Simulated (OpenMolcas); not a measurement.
**C3F8 (perfluoropropane): HF/ANO-XS-MB (DKH2)**

Wanted: the energy of C3F8 (perfluoropropane). 

Program for the calculation: OpenMolcas 26.06.

## Step 1: Starting point

C3F8 has 11 atoms, charge 0, and is taken as a singlet. SMILES: `FC(F)(F)C(F)(F)C(F)(F)F`. The shape is that of a GFN2-xTB optimisation.

Bond lengths: F1–C2 1.328 Å, C2–F3 1.328 Å, C2–F4 1.325 Å, C2–C5 1.559 Å, C5–F6 1.343 Å, C5–F7 1.343 Å, C5–C8 1.559 Å, C8–F9 1.325 Å, C8–F10 1.328 Å, C8–F11 1.328 Å. Some angles: F1–C2–F3 108.2°, F1–C2–F4 108.3°, F1–C2–C5 110.8°, F3–C2–F4 108.3°, F3–C2–C5 110.8°, F4–C2–C5 110.4°, C2–C5–F6 109.0°, C2–C5–F7 109.0°, C2–C5–C8 113.1°, F6–C5–F7 107.7°.

## Step 2: A single-point energy at HF/ANO-XS-MB (DKH2)

Contents of step1.inp:

```
>>> EXPORT MOLCAS_PRINT=2

&GATEWAY
 Coord
 11
 angstrom
 F        0.675700      -1.133620      -1.508940
 C       -0.389640      -0.404440      -1.197740
 F       -1.359680      -1.227730      -0.817090
 F       -0.789800       0.232490      -2.288560
 C       -0.052340       0.615180      -0.067080
 F       -1.144320       1.351350       0.197920
 F        0.905620       1.449830      -0.503440
 C        0.430110      -0.067840       1.249210
 F        0.704690       0.845680       2.168810
 F        1.526750      -0.785310       1.034840
 F       -0.507060      -0.875590       1.732070
 Basis=ANO-XS-MB
 Group=NoSym

&SEWARD
 Relativistic=R02E00

&SCF
 PrOrbitals=1 1
```

The run is started by

```console
$ export MOLCAS_MEM=1860
$ pymolcas step1.inp > step1.log
```

Output:

```text
--- Start Module: gateway ---
[...]
--- Stop Module: gateway /rc=_RC_ALL_IS_WELL_ ---
--- Start Module: seward ---
[...]
      Basis functions           55
--- Stop Module: seward /rc=_RC_ALL_IS_WELL_ ---
[...]
--- Start Module: scf ---
[...]
       Convergence after   9 Iterations
[...]
::    Total SCF energy                               -908.7428788283
[...]
      Total spin, S                                     0.0000000000
[...]
      Total electronic charge=   90.000000
      Total            charge=   -0.000000
[...]
      Dipole Moment (debye):
      Origin of the operator (angstrom)=    0.0004   -0.0053    0.0006
                   X= -1.0212E-02               Y=  1.4349E-01               Z= -1.5861E-02           Total=  1.4472E-01
      Quadrupole Moment (debye*angstrom):
[...]
--- Stop Module: scf /rc=_RC_ALL_IS_WELL_ ---
[...]
```

Run time: 2.9 s. Hardware: 1 thread of Arm Neoverse V1, shared host; peak memory 0.39 GiB.

## Step 3: Outcome

Level: HF/ANO-XS-MB (DKH2).

| quantity | value |
| --- | --- |
| total energy | -908.74288 Eh |
| dipole moment | 0.14 D |
| HOMO energy | -18.54 eV |
| LUMO energy | 2.89 eV |
| HOMO–LUMO gap | 21.43 eV |

In words: Mulliken charges run from -0.36 on F1 to +1.08 on C2; they depend strongly on the basis.
